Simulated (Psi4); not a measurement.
# HF/aug-cc-pVTZ (density fitting, sweep point 2) run of SiH2Br− (SMILES [SiH2-]Br)

What is the vertical singlet–triplet gap of SiH2Br− at HF/aug-cc-pVTZ (density fitting, sweep point 2)? The job is set up through a Python script.

The calculation is run with Psi4 1.11.

## (1) Starting point

SiH2Br−: 4 atoms, total charge -1, spin state singlet. SMILES: `[SiH2-]Br`. The shape is that of a GFN2-xTB optimisation.

Bond lengths: Si1–Br2 2.425 Å, Si1–H3 1.496 Å, Si1–H4 1.496 Å. Angles: Br2–Si1–H3 94.3°, Br2–Si1–H4 94.3°, H3–Si1–H4 98.4°.

## (2) The energy at HF/aug-cc-pVTZ (density fitting, sweep point 2)

Contents of calc.py:

```python
import psi4

psi4.set_memory(1600000000)
psi4.set_num_threads(1)
psi4.core.set_output_file('run.log', False)

mol = psi4.geometry("""
-1 1
Si    -0.191960    -0.343010    -0.619410
Br     1.687710    -0.271360     0.911070
H     -1.209900    -0.529990     0.461390
H     -0.285850     1.144360    -0.753060
units angstrom
symmetry c1
""")

psi4.set_options({
    'basis': 'aug-cc-pVTZ',
    'puream': True,
    'scf_type': 'df',
})

energy_value = psi4.energy('scf', molecule=mol)
print('E =', round(energy_value, 9))
```

Started as:

```
python calc.py
```

run.log:

```text
[...]
  Running in c1 symmetry.
[...]
  Nuclear repulsion =  129.644243422419237
[...]
  Multiplicity = 1
[...]
  Nalpha       = 26
  Nbeta        = 26
[...]
    Number of basis functions: 155
[...]
   @DF-RHF iter   1: -2862.39620315877846   -2.10602e+00   6.40244e-03 DIIS/ADIIS
[...]
   @DF-RHF iter   8: -2862.61244121824302   -1.74180e-07   5.29790e-07 DIIS
[...]
    Orbital Energies [Eh]
    ---------------------
    Doubly Occupied:
       1A   -489.803545     2A    -68.578453     3A    -64.943950
       4A    -58.298713     5A    -58.298255     6A    -58.298204
       7A     -9.616719     8A     -7.225922     9A     -7.223310
      10A     -7.223066    11A     -5.923553    12A     -4.027619
      13A     -4.026938    14A     -4.026271    15A     -2.968174
      16A     -2.966980    17A     -2.966729    18A     -2.963422
      19A     -2.963418    20A     -0.787786    21A     -0.478987
      22A     -0.284794    23A     -0.257789    24A     -0.224135
      25A     -0.207621    26A     -0.096088
[...]
  @DF-RHF Final Energy: -2862.61244121824302
   => Energetics <=
    Nuclear Repulsion Energy =            129.6442434224192368
    One-Electron Energy =               -4255.1531218155396346
    Two-Electron Energy =                1262.8964371748772919
    Total Energy =                      -2862.6124412182434753
[...]
 Multipole Moments:
 ------------------------------------------------------------------------------------
     Multipole            Electronic (a.u.)      Nuclear  (a.u.)        Total (a.u.)
 ------------------------------------------------------------------------------------
 L = 1.  Multiply by 2.5417464519 to convert [e a0] to [Debye]
 Dipole X            :          9.0653159           -8.0548257            1.0104903
 Dipole Y            :         -0.8280094            1.0329072            0.2048978
 Dipole Z            :          5.7618583           -4.7099316            1.0519266
 Magnitude           :                                                    1.4729641
[...]
```

The script printed:

```text
E = -2862.612441218
```

It took 9.6 s on 1 thread of Intel Xeon Platinum 8259CL at 2.50GHz (Skylake/Cascade Lake), shared host; peak memory 0.67 GiB.

## (3) The triplet at the same level

Contents of run.py:

```python
import psi4

psi4.set_memory('1600 MB')
psi4.set_num_threads(1)
psi4.core.set_output_file('output.dat', False)

molecule = psi4.geometry("""
-1 3
Si    -0.191960    -0.343010    -0.619410
Br     1.687710    -0.271360     0.911070
H     -1.209900    -0.529990     0.461390
H     -0.285850     1.144360    -0.753060
symmetry c1
""")

options = {'basis': 'aug-cc-pVTZ', 'reference': 'uhf', 'puream': True, 'scf_type': 'df', 'maxiter': 150}
psi4.set_options(options)

e_tot, wfn = psi4.energy("scf", return_wfn=True)
print('E =', round(e_tot, 9))
```

Started as:

```
python run.py
```

output.dat:

```text
[...]
  Running in c1 symmetry.
[...]
  Nuclear repulsion =  129.644243422419237
[...]
  Multiplicity = 3
[...]
  Nalpha       = 27
  Nbeta        = 25
[...]
    Number of basis functions: 155
[...]
   @DF-UHF iter   1: -2862.27257826722553   -1.98239e+00   6.59781e-03 ADIIS/DIIS
[...]
   @DF-UHF iter  14: -2862.53831843424223   -6.97144e-07   5.79507e-07 DIIS
[...]
   @S^2 Observed:                2.006127888E+00
[...]
    Orbital Energies [Eh]
    ---------------------
    Alpha Occupied:
       1A   -489.856911     2A    -68.697947     3A    -64.997198
       4A    -58.352419     5A    -58.351364     6A    -58.351209
       7A     -9.670558     8A     -7.280570     9A     -7.276709
      10A     -7.276127    11A     -6.042119    12A     -4.150736
      13A     -4.144785    14A     -4.142310    15A     -3.022024
      16A     -3.020648    17A     -3.020207    18A     -3.016297
      19A     -3.016288    20A     -0.848142    21A     -0.580920
      22A     -0.361337    23A     -0.333787    24A     -0.292687
      25A     -0.262903    26A     -0.238922    27A      0.011367
    Alpha Virtual:
[...]
  @DF-UHF Final Energy: -2862.53831843424223
   => Energetics <=
    Nuclear Repulsion Energy =            129.6442434224192368
    One-Electron Energy =               -4251.6325499413633224
    Two-Electron Energy =                1259.4499880847019995
    Total Energy =                      -2862.5383184342422282
  UHF NO Occupations:
  HONO-2 :   25  A 1.9981494
  HONO-1 :   26  A 1.0000000
[...]
 Multipole Moments:
 ------------------------------------------------------------------------------------
     Multipole            Electronic (a.u.)      Nuclear  (a.u.)        Total (a.u.)
 ------------------------------------------------------------------------------------
 L = 1.  Multiply by 2.5417464519 to convert [e a0] to [Debye]
 Dipole X            :         11.7535573           -8.0548257            3.6987316
 Dipole Y            :         -1.0821842            1.0329072           -0.0492770
 Dipole Z            :          7.4580493           -4.7099316            2.7481177
 Magnitude           :                                                    4.6081661
[...]
```

Standard output:

```text
E = -2862.538318434
```

Run time: 11 s. Hardware: 1 thread of Intel Xeon Platinum 8259CL at 2.50GHz (Skylake/Cascade Lake), shared host; peak memory 0.67 GiB.

## (4) What came out

Level: HF/aug-cc-pVTZ (density fitting, sweep point 2).

| quantity | value |
| --- | --- |
| singlet: total energy | -2862.61244 Eh |
| singlet: HOMO energy | -2.61 eV |
| singlet: LUMO energy | 3.83 eV |
| singlet: HOMO–LUMO gap (to an unbound level, set by the basis) | 6.45 eV |
| triplet: total energy | -2862.53832 Eh |
| triplet: HOMO energy (highest over α and β) | 0.31 eV |
| triplet: LUMO energy (lowest over α and β) | 3.49 eV |
| triplet: ⟨S²⟩ | 2.006 |
| vertical energy of the triplet above the singlet | 2.017 eV |

What this shows: At this shape the triplet lies 2.02 eV (195 kJ/mol) above the singlet. Its highest level lies above zero, so the electron may be held by the basis, which then sets this gap. The HOMO (triplet) lies at positive energy, 0.31 eV: the electron is unbound at this level or held by a compact basis; values depend on the basis.
